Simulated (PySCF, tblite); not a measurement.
# C₃H₇GeN₃: geometry, infrared bands and NMR shifts

What infrared bands and NMR shifts should C₃H₇GeN₃ (`Cc1nc[n]([GeH3])n1`) show?

Programs: tblite 0.8.0 and PySCF 2.14.0, with density-fitted response routines of our own. Each step states its level of theory. These are calculated values for one molecule in the gas phase, unless marked as measured. Atoms count from 0, in the outputs and in this text.

**1. Starting geometry**

14 atoms, charge 0, multiplicity 1; geometry from: force field or distance geometry start.

Bonds of the start (Å): C0–C1 1.51, C1–N2 1.33, N2–C3 1.37, C3–N4 1.37, N4–Ge5 1.88, N4–N6 1.34, N6–C1 1.35, C0–H7 1.11, C0–H8 1.10, C0–H9 1.12, C3–H10 1.09, Ge5–H11 1.54, Ge5–H12 1.54, Ge5–H13 1.55.

**2. Geometry optimisation with GFN2-xTB**

What the job is given:

```
{"job": {"kind": "relax", "xc": "GFN2-xTB", "basis": "xTB"}, "charge": 0, "multiplicity": 1}
C      2.741000    -0.333900     0.011400
C      1.307800     0.111400    -0.113700
N      0.855700     1.271400    -0.590900
C     -0.517700     1.303400    -0.538100
N     -0.873600     0.106900     0.021200
Ge    -2.621000    -0.497600     0.373000
N      0.229800    -0.604200     0.266300
H      3.087100    -0.677200    -0.989900
H      3.385400     0.527300     0.252100
H      2.861700    -1.125100     0.793400
H     -1.176200     2.108300    -0.855100
H     -3.063100    -0.161700     1.807800
H     -2.618300    -2.036300     0.261900
H     -3.599400     0.006700    -0.721400
```

On the command line:

```
$ OMP_NUM_THREADS=1 python probes_run.py task.json out
```

The driver reads the jobs from task.json and runs them one after another.

What it wrote:

```text
step      E/eV     max force
  0    -562.59832    3.568
  1    -562.88928    1.513
  2    -562.98946    0.858
  3    -563.06236    0.736
  4    -563.09222    0.422
  5    -563.11626    0.356
  6    -563.13856    0.417
  7    -563.16161    0.371
  8    -563.17264    0.250
  9    -563.17824    0.175
 10    -563.18295    0.208
 11    -563.18794    0.207
 12    -563.19175    0.156
 13    -563.19394    0.102
 14    -563.19550    0.102
 15    -563.19703    0.123
 16    -563.19820    0.105
 17    -563.19884    0.060
 18    -563.19926    0.061
 19    -563.19977    0.074
 20    -563.20053    0.096
 21    -563.20149    0.121
 22    -563.20247    0.110
 23    -563.20344    0.090
 24    -563.20446    0.130
 25    -563.20565    0.154
 26    -563.20711    0.146
 27    -563.20885    0.137
 28    -563.21066    0.126
 29    -563.21221    0.080
 30    -563.21329    0.088
 31    -563.21399    0.076
 32    -563.21450    0.053
 33    -563.21481    0.040
 34    -563.21498    0.033
 35    -563.21513    0.034
 36    -563.21532    0.046
 37    -563.21555    0.053
 38    -563.21574    0.040
 39    -563.21585    0.022
 40    -563.21592    0.020
 41    -563.21599    0.026
 42    -563.21609    0.029
 43    -563.21617    0.024
 44    -563.21623    0.022
 45    -563.21627    0.021
 46    -563.21634    0.023
 47    -563.21646    0.034
 48    -563.21667    0.051
 49    -563.21696    0.065
 50    -563.21727    0.057
 51    -563.21758    0.041
 52    -563.21790    0.047
 53    -563.21837    0.059
 54    -563.21905    0.090
 55    -563.21984    0.091
 56    -563.22055    0.078
 57    -563.22117    0.075
 58    -563.22191    0.075
 59    -563.22280    0.130
 60    -563.22415    0.171
 61    -563.22559    0.134
 62    -563.22785    0.070
 63    -563.22854    0.065
 64    -563.22960    0.048
 65    -563.22992    0.064
 66    -563.23026    0.057
 67    -563.23068    0.048
 68    -563.23089    0.032
 69    -563.23107    0.032
 70    -563.23121    0.033
 71    -563.23134    0.036
 72    -563.23142    0.024
 73    -563.23146    0.014
 74    -563.23149    0.010
 75    -563.23150    0.011
 76    -563.23153    0.013
 77    -563.23155    0.012
 78    -563.23157    0.012
 79    -563.23158    0.010
 80    -563.23159    0.009
```

Step by step: (not every step is listed)

```
step  energy from step 0 (eV)  largest force (eV/Å)
   0                   0.0000                3.5676
   1                  -0.2910                1.5133
   2                  -0.3911                0.8578
   3                  -0.4640                0.7363
   4                  -0.4939                0.4220
   5                  -0.5179                0.3556
   6                  -0.5402                0.4170
   7                  -0.5633                0.3715
   8                  -0.5743                0.2498
  14                  -0.5972                0.1018
  20                  -0.6022                0.0964
  26                  -0.6088                0.1461
  32                  -0.6162                0.0534
  38                  -0.6174                0.0400
  44                  -0.6179                0.0222
  50                  -0.6190                0.0566
  56                  -0.6222                0.0784
  62                  -0.6295                0.0701
  68                  -0.6326                0.0323
  74                  -0.6332                0.0098
  75                  -0.6332                0.0112
  76                  -0.6332                0.0132
  77                  -0.6332                0.0124
  78                  -0.6333                0.0121
  79                  -0.6333                0.0099
  80                  -0.6333                0.0090
```

Close pairs (by a distance rule), those that changed most:

```
   bond  before (Å)  after (Å)  change (Å)
  N2–C3       1.375      1.306      -0.069
Ge5–H13       1.552      1.495      -0.057
Ge5–H12       1.543      1.488      -0.055
Ge5–H11       1.538      1.488      -0.050
 N4–Ge5       1.882      1.837      -0.046
  C1–N6       1.349      1.314      -0.035
  C0–H9       1.119      1.086      -0.033
  C0–H7       1.114      1.088      -0.026
```

The final coordinates are the input of the step that follows.

**3. Vibrational analysis with GFN2-xTB**

What the job is given:

```
{"job": {"kind": "ir", "xc": "GFN2-xTB", "basis": "xTB"}, "charge": 0, "multiplicity": 1}
C      2.576446    -0.305135     0.137410
C      1.181667     0.120776    -0.119496
N      0.861521     1.225295    -0.837970
C     -0.444423     1.241789    -0.823581
N     -0.931134     0.197690    -0.130734
Ge    -2.507291    -0.554999     0.437171
N      0.123388    -0.520708     0.320923
H      3.084867    -0.490300    -0.806493
H      3.112477     0.486064     0.657683
H      2.575186    -1.208819     0.739271
H     -1.069133     1.976578    -1.292149
H     -2.440858    -0.542949     1.923871
H     -2.521266    -1.932954    -0.124650
H     -3.602125     0.307200    -0.103420
```

What it wrote:

```text
mode    cm-1     km/mol
  1      53.1      0.42
  2      75.4      0.03
  3      95.1      1.09
  4     106.0      1.15
  5     276.4      4.80
  6     321.2      5.94
  7     330.4     40.21
  8     561.4     75.79
  9     562.4     87.62
 10     636.1     32.70
 11     679.9      1.43
 12     709.7     27.82
 13     739.5    290.94
 14     794.4    144.99
 15     818.5      0.06
 16     820.8    106.99
 17     980.8      0.18
 18     996.6     12.89
 19    1030.4     17.14
 20    1042.3     23.69
 21    1105.5     42.16
 22    1204.2     37.08
 23    1312.8     62.61
 24    1350.8     55.35
 25    1383.2     12.03
 26    1453.4      5.14
 27    1459.7     20.99
 28    1471.5     75.32
 29    1546.2    157.03
 30    2015.4     93.48
 31    2099.4    350.60
 32    2113.5    376.87
 33    3020.4     13.44
 34    3031.3     12.37
 35    3061.1     14.18
 36    3156.9     18.63
```

Which atoms move in the most intense modes:

```
cm⁻¹  km/mol                         atoms
 562    87.6            H13 42 %, H11 36 %
 740   290.9  H13 36 %, H11 30 %, H12 29 %
 794   145.0  H13 59 %, H12 19 %, H11 19 %
 821   107.0            H11 45 %, H12 45 %
1546   157.0     C1 52 %, N6 18 %, C3 10 %
2015    93.5  H13 60 %, H11 20 %, H12 20 %
2099   350.6  H13 39 %, H11 31 %, H12 29 %
2114   376.9            H12 50 %, H11 48 %
```

**4. NMR shieldings: PBE0/pcSseg-1**

The job, as its differences from that of step 3:

```diff
@@ -1,2 +1,2 @@
-{"job": {"kind": "ir", "xc": "GFN2-xTB", "basis": "xTB"}, "charge": 0, "multiplicity": 1}
+{"job": {"kind": "nmr", "xc": "PBE0", "basis": "pcSseg-1"}, "charge": 0, "multiplicity": 1}
 C      2.576446    -0.305135     0.137410
```

Level: GIAO PBE0/pcSseg-1 NMR shielding, non-relativistic, gas phase.

What it wrote:

```text
coarse grid: 55624 points
cycle   1  E = -2358.8625120969  dE =  5.992e-01  |g| = 9.334e-01  |ddm| = 3.624e+00
cycle   2  E = -2358.7990172752  dE =  6.349e-02  |g| = 1.046e+00  |ddm| = 1.143e+00
cycle   3  E = -2358.9302536016  dE = -1.312e-01  |g| = 2.443e-01  |ddm| = 7.780e-01
cycle   4  E = -2358.9418294048  dE = -1.158e-02  |g| = 8.612e-02  |ddm| = 2.123e-01
cycle   5  E = -2358.9430603135  dE = -1.231e-03  |g| = 2.320e-02  |ddm| = 6.390e-02
cycle   6  E = -2358.9431688214  dE = -1.085e-04  |g| = 6.203e-03  |ddm| = 2.017e-02
cycle   7  E = -2358.9431762851  dE = -7.464e-06  |g| = 1.999e-03  |ddm| = 6.012e-03
final grid: 117248 points
cycle   8  E = -2358.9431711700  dE =  1.470e-06  |g| = 3.324e-03  |ddm| = 4.255e-03
cycle   9  E = -2358.9431662168  dE =  4.953e-06  |g| = 5.853e-03  |ddm| = 6.787e-03
cycle  10  E = -2358.9431734687  dE = -7.252e-06  |g| = 4.656e-04  |ddm| = 4.447e-03
cycle  11  E = -2358.9431735158  dE = -4.711e-08  |g| = 7.108e-05  |ddm| = 3.555e-04
cycle  12  E = -2358.9431735168  dE = -1.055e-09  |g| = 1.410e-05  |ddm| = 5.381e-05
cycle  13  E = -2358.9431735169  dE = -4.320e-11  |g| = 3.875e-06  |ddm| = 1.229e-05
converged SCF energy = -2358.9431735169

GIAO shielding tensors (ppm)
atom      isotropic    diamagn.    paramagn.     s11        s22        s33       span
  0 C      170.624     245.934     -75.310    159.963    162.272    189.637     29.674
  1 C       18.023     259.308    -241.285    -59.540     15.763     97.848    157.388
  2 N      -26.986     334.232    -361.217   -206.169    -95.047    220.260    426.429
  3 C       33.866     252.678    -218.812    -41.971     35.615    107.954    149.925
  4 N       45.099     337.354    -292.255    -64.952     58.333    141.916    206.868
  5 Ge    1486.575    2755.858   -1269.284   1406.436   1442.897   1610.391    203.954
  6 N      -66.328     329.965    -396.293   -254.294    -90.290    145.599    399.893
  7 H       29.109      27.695       1.414     25.016     27.084     35.228     10.212
  8 H       29.110      27.736       1.374     24.995     27.119     35.218     10.224
  9 H       29.177      29.063       0.114     24.067     28.850     34.614     10.548
 10 H       23.780      31.761      -7.980     20.239     23.446     27.656      7.418
 11 H       26.674      28.913      -2.240     19.706     22.389     37.927     18.220
 12 H       26.646      28.885      -2.238     19.717     22.325     37.897     18.180
 13 H       26.811      28.708      -1.897     19.640     22.775     38.019     18.379
```

Run time: 68 s. Hardware: 1 thread, shared host.

The references, computed at this level on geometries of the same kind, shield at (ppm): ¹H TMS 31.72, ¹³C TMS 186.9, ¹⁵N NH3 267.7, ⁷³Ge GeMe4 1331. Their shielding less the atom's gives the shift. The references are single molecules in the gas phase, so shifts against H2O, NH3, PH3, H3PO4 or CFCl3 are not on the usual liquid scales and can be off by tens of ppm. Atoms listed in one row are averaged.

```
        atoms                                              environment  σ (ppm)  δ (ppm)
           C1      substituted aromatic carbon next to a ring nitrogen     18.0    168.9
           C3                 aromatic CH between two ring heteroatoms     33.9    153.1
           C0                        methyl carbon on an aromatic ring    170.6     16.3
          H10  hydrogen on an aromatic CH between two ring heteroatoms    23.78     7.94
H11, H12, H13                      hydrogen on a germanium bonded to N    26.71     5.01
   H7, H8, H9          hydrogen on a methyl carbon on an aromatic ring    29.13     2.58
           N6                       pyridine-type nitrogen of an azole    -66.3    334.1
           N2                       pyridine-type nitrogen of an azole    -27.0    294.7
           N4                               pyrrole-type ring nitrogen     45.1    222.6
          Ge5                               germanium bonded to N, 3 H     1487     -156
```

Charges from the same density, by scheme (e):

```
atoms  Mulliken    IAO  Hirshfeld  ESP fit
   C0     -0.14  -0.44      -0.12    -0.73
   C1      0.13   0.21       0.09     0.93
   N2     -0.44  -0.36      -0.22    -0.73
   C3      0.33   0.04       0.04     0.29
   N4     -0.62  -0.23      -0.07    -0.03
  Ge5      0.54   0.66       0.39     0.31
   N6     -0.27  -0.29      -0.16    -0.63
```

Mayer bond orders: C0–C1 1.06, C1–N2 1.31, N2–C3 1.59, C3–N4 1.21, N4–Ge5 0.62, N4–N6 1.11, N6–C1 1.57.

Ring of atoms C1, N2, C3, N4, N6: NICS(0) -12.3, NICS(1) -11.9, NICS(1)zz -31.1 ppm (means of both faces).

**5. Summary of results**

| quantity | value |
| --- | --- |
| strongest single infrared mode (GFN2-xTB) | 2114 cm⁻¹, 377 km/mol |
| zero-point energy (GFN2-xTB) | 60.6 kcal/mol |
| ¹³C shifts against TMS (PBE0/pcSseg-1) | 168.9, 153.1, 16.3 ppm |
| ¹H shifts against TMS (PBE0/pcSseg-1, means over atoms taken as alike) | 7.94, 5.01, 2.58 ppm |
| ¹⁵N shifts against NH3 (PBE0/pcSseg-1) | 334.1, 294.7, 222.6 ppm |
| ⁷³Ge shifts against GeMe4 (PBE0/pcSseg-1) | -156 ppm |

What this shows: Over 80 steps the energy fell by 0.633 eV; of the close pairs, N2–C3 changed most, 1.375 to 1.306 Å. All 36 modes are real, so the xTB geometry is a minimum. The strongest single mode, at 2114 cm⁻¹, moves mainly H12 and H11. Unscaled tight-binding wavenumbers are off by several per cent, some by more. Its intensities can rank the bands wrongly. At PBE0/pcSseg-1: The widest tensor belongs to N2: span 426 ppm, with a paramagnetic part of -361 ppm. NICS(1)zz of -31 ppm above the planar ring from C1 marks a diatropic (aromatic) ring current. Spin-orbit coupling is left out, which matters for shieldings and couplings at and beside the heavy atoms.
